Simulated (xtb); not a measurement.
**GFN2-xTB run of C3H4AlF (SMILES F[C]1=C[CH2][AlH]1)**


The calculation is run with xtb 6.7.1.

3 further runs of the same task are left out: 3 set aside as unsound or not needed.

## (1) The structure to begin with

C3H4AlF has 9 atoms, charge 0, and is taken as a singlet. SMILES: `F[C]1=C[CH2][AlH]1`. The shape was relaxed beforehand at GFN2-xTB.

Bond lengths: F1–C2 1.353 Å, C2–C3 1.349 Å, C3–C4 1.518 Å, C2–Al5 1.987 Å, C4–Al5 2.000 Å, C3–H6 1.081 Å, C4–H7 1.095 Å, C4–H8 1.095 Å, Al5–H9 1.548 Å. Some angles: F1–C2–C3 121.1°, F1–C2–Al5 151.1°, C3–C2–Al5 87.8°, C2–C3–C4 114.7°, C3–C4–Al5 82.9°, C2–Al5–C4 74.6°, C2–C3–H6 124.9°, C4–C3–H6 120.4°, C3–C4–H7 111.0°, C3–C4–H8 111.0°.

## (2) The energy at GFN2-xTB

coord

```
$coord angs
     1.9777500     1.3100100     1.1333800  F
     0.8327100     0.7408300     0.6897800  C
     0.8461000    -0.1607500    -0.3130700  C
    -0.5184900    -0.7065000    -0.6934300  C
    -1.1393500     0.5120900     0.7656900  Al
     1.7333000    -0.4958800    -0.8318500  H
    -0.5511300    -1.7957700    -0.5821300  H
    -0.7419600    -0.5073200    -1.7463900  H
    -2.3505200     1.0570900     1.5611300  H
$end
```

On the command line:

```sh
$ xtb --cma --parallel 1 -- coord > run.log
```

The program printed:

```text
* xtb version 6.7.1
[...]
          :  # basis functions                  30          :
[...]
          :  # electrons                        26          :
[...]
          :  Hamiltonian                  GFN2-xTB          :
[...]
          :  net charge                          0          :
          :  unpaired electrons                  0          :
[...]
   *** convergence criteria satisfied after 14 iterations ***
[...]
         ::                     SUMMARY                     ::
         :::::::::::::::::::::::::::::::::::::::::::::::::::::
         :: total energy             -14.180343233614 Eh    ::
         :: gradient norm              0.000854509463 Eh/a0 ::
         :: HOMO-LUMO gap              3.949035790689 eV    ::
         ::.................................................::
         :: SCC energy               -14.324963842847 Eh    ::
         :: -> isotropic ES            0.032658215210 Eh    ::
         :: -> anisotropic ES          0.002951764743 Eh    ::
         :: -> anisotropic XC         -0.005376364620 Eh    ::
         :: -> dispersion             -0.004300515027 Eh    ::
         :: repulsion energy           0.144620609234 Eh    ::
         :: add. restraining           0.000000000000 Eh    ::
         :: total charge               0.000000000000 e     ::
         :::::::::::::::::::::::::::::::::::::::::::::::::::::
[...]
        13        2.0000           -0.3930553             -10.6956 (HOMO)
        14                         -0.2479309              -6.7465 (LUMO)
[...]
     #   Z          covCN         q      C6AA      α(0)
     1   9 F        0.785    -0.227    11.515     4.008
     2   6 C        2.615     0.028    27.369     8.556
     3   6 C        3.508    -0.039    22.833     7.071
     4   6 C        3.672    -0.172    24.124     7.039
     5  13 Al       3.178     0.347    93.842    19.740
     6   1 H        0.926     0.050     2.323     2.384
     7   1 H        0.924     0.063     2.164     2.301
     8   1 H        0.924     0.063     2.164     2.300
     9   1 H        0.881    -0.113     6.066     3.855
[...]
     #   Z sym  total        # sym  WBO       # sym  WBO       # sym  WBO
 ---------------------------------------------------------------------------
     1   9 F    1.112 --     2 C    0.958
     2   6 C    3.756 --     3 C    1.748     1 F    0.958     5 Al   0.907
     3   6 C    3.989 --     2 C    1.748     4 C    0.989     6 H    0.959
                             5 Al   0.208
     4   6 C    3.935 --     3 C    0.989     5 Al   0.988     8 H    0.916
                             7 H    0.915
     5  13 Al   3.175 --     4 C    0.988     2 C    0.907     9 H    0.895
                             3 C    0.208
     6   1 H    0.998 --     3 C    0.959
     7   1 H    0.996 --     4 C    0.915
     8   1 H    0.996 --     4 C    0.916
     9   1 H    0.987 --     5 Al   0.895
 ---------------------------------------------------------------------------
[...]
molecular dipole:
                 x           y           z       tot (Debye)
 q only:        1.087       0.286      -0.003
   full:        1.138       0.006      -0.006       2.892
molecular quadrupole (traceless):
[...]
          | TOTAL ENERGY              -14.180343233614 Eh   |
          | GRADIENT NORM               0.000854509463 Eh/α |
          | HOMO-LUMO GAP               3.949035790689 eV   |
           -------------------------------------------------
[...]
```

Standard error:

```text
normal termination of xtb
```

Run time: 0.09 s. Hardware: 1 thread of AMD EPYC 7R43 (Zen 3), shared host.

## (3) The energy at GFN2-xTB (ddCOSMO octanol)

.CHRG

```
0
```

.UHF

```
0
```

in.coord

```
$coord angs
     1.9777500     1.3100100     1.1333800  F
     0.8327100     0.7408300     0.6897800  C
     0.8461000    -0.1607500    -0.3130700  C
    -0.5184900    -0.7065000    -0.6934300  C
    -1.1393500     0.5120900     0.7656900  Al
     1.7333000    -0.4958800    -0.8318500  H
    -0.5511300    -1.7957700    -0.5821300  H
    -0.7419600    -0.5073200    -1.7463900  H
    -2.3505200     1.0570900     1.5611300  H
$end
```

On the command line:

```sh
$ xtb in.coord --cosmo octanol --cma --gfn 2 -P 1 > out.txt 2> xtb.err
```

The program printed, cut to the lines that bear on the results:

```text
* xtb version 6.7.1
[...]
      * Solvation model:               COSMO
        Solvent                        octanol
[...]
        Solvent mass                       1.3023E+02 g/mol
[...]
          :  # basis functions                  30          :
[...]
          :  # electrons                        26          :
[...]
          :  Hamiltonian                  GFN2-xTB          :
[...]
          :  net charge                          0          :
          :  unpaired electrons                  0          :
[...]
   *** convergence criteria satisfied after 15 iterations ***
[...]
         ::                     SUMMARY                     ::
         :::::::::::::::::::::::::::::::::::::::::::::::::::::
         :: total energy             -14.196488432037 Eh    ::
         :: total w/o Gsasa/hb       -14.185464900992 Eh    ::
         :: gradient norm              0.014789361121 Eh/a0 ::
         :: HOMO-LUMO gap              4.005569201345 eV    ::
         ::.................................................::
         :: SCC energy               -14.341109041271 Eh    ::
         :: -> isotropic ES            0.039236576351 Eh    ::
         :: -> anisotropic ES          0.002127249771 Eh    ::
         :: -> anisotropic XC         -0.005003102205 Eh    ::
         :: -> dispersion             -0.004295111128 Eh    ::
         :: -> Gsolv                  -0.017379825627 Eh    ::
         ::    -> Gelec               -0.006356294582 Eh    ::
         ::    -> Gsasa               -0.011023531045 Eh    ::
         ::    -> Ghb                  0.000000000000 Eh    ::
         ::    -> Gshift               0.000000000000 Eh    ::
[...]
        13        2.0000           -0.3880671             -10.5598 (HOMO)
        14                         -0.2408651              -6.5543 (LUMO)
[...]
molecular dipole:
                 x           y           z       tot (Debye)
 q only:        1.435       0.374      -0.003
   full:        1.385       0.062      -0.006       3.524
molecular quadrupole (traceless):
[...]
          | TOTAL ENERGY              -14.196488432037 Eh   |
          | GRADIENT NORM               0.014789361121 Eh/α |
          | HOMO-LUMO GAP               4.005569201345 eV   |
           -------------------------------------------------
[...]
```

Standard error:

```text
normal termination of xtb
```

Run time: 0.23 s. Hardware: 1 thread of AMD EPYC 7R43 (Zen 3), shared host.

## (4) What came out

At GFN2-xTB:

| quantity | value |
| --- | --- |
| gas phase: total energy | -14.18034 Eh |
| gas phase: dipole moment | 2.89 D |
| gas phase: HOMO energy | -10.70 eV |
| gas phase: LUMO energy | -6.75 eV |
| gas phase: HOMO–LUMO gap | 3.95 eV |
| gas phase: dispersion energy | -11.29 kJ/mol |
| gas phase: mean polarisability (D4 model) | 57.3 bohr³ |
| ddCOSMO, octanol: total energy | -14.19649 Eh |
| ddCOSMO, octanol: dipole moment | 3.52 D |
| ddCOSMO, octanol: HOMO energy | -10.56 eV |
| ddCOSMO, octanol: LUMO energy | -6.55 eV |
| ddCOSMO, octanol: HOMO–LUMO gap | 4.01 eV |
| ddCOSMO, octanol: dispersion energy | -11.28 kJ/mol |
| ddCOSMO, octanol: solvent term in the energy | -45.6 kJ/mol |
| ddCOSMO, octanol: mean polarisability (D4 model) | 57.2 bohr³ |
| energy change from gas to solvent at fixed shape | -0.439 eV |

What this shows: The solvent model (ddCOSMO, octanol) lowers the energy by 0.44 eV (−10.1 kcal/mol) at the same shape. 
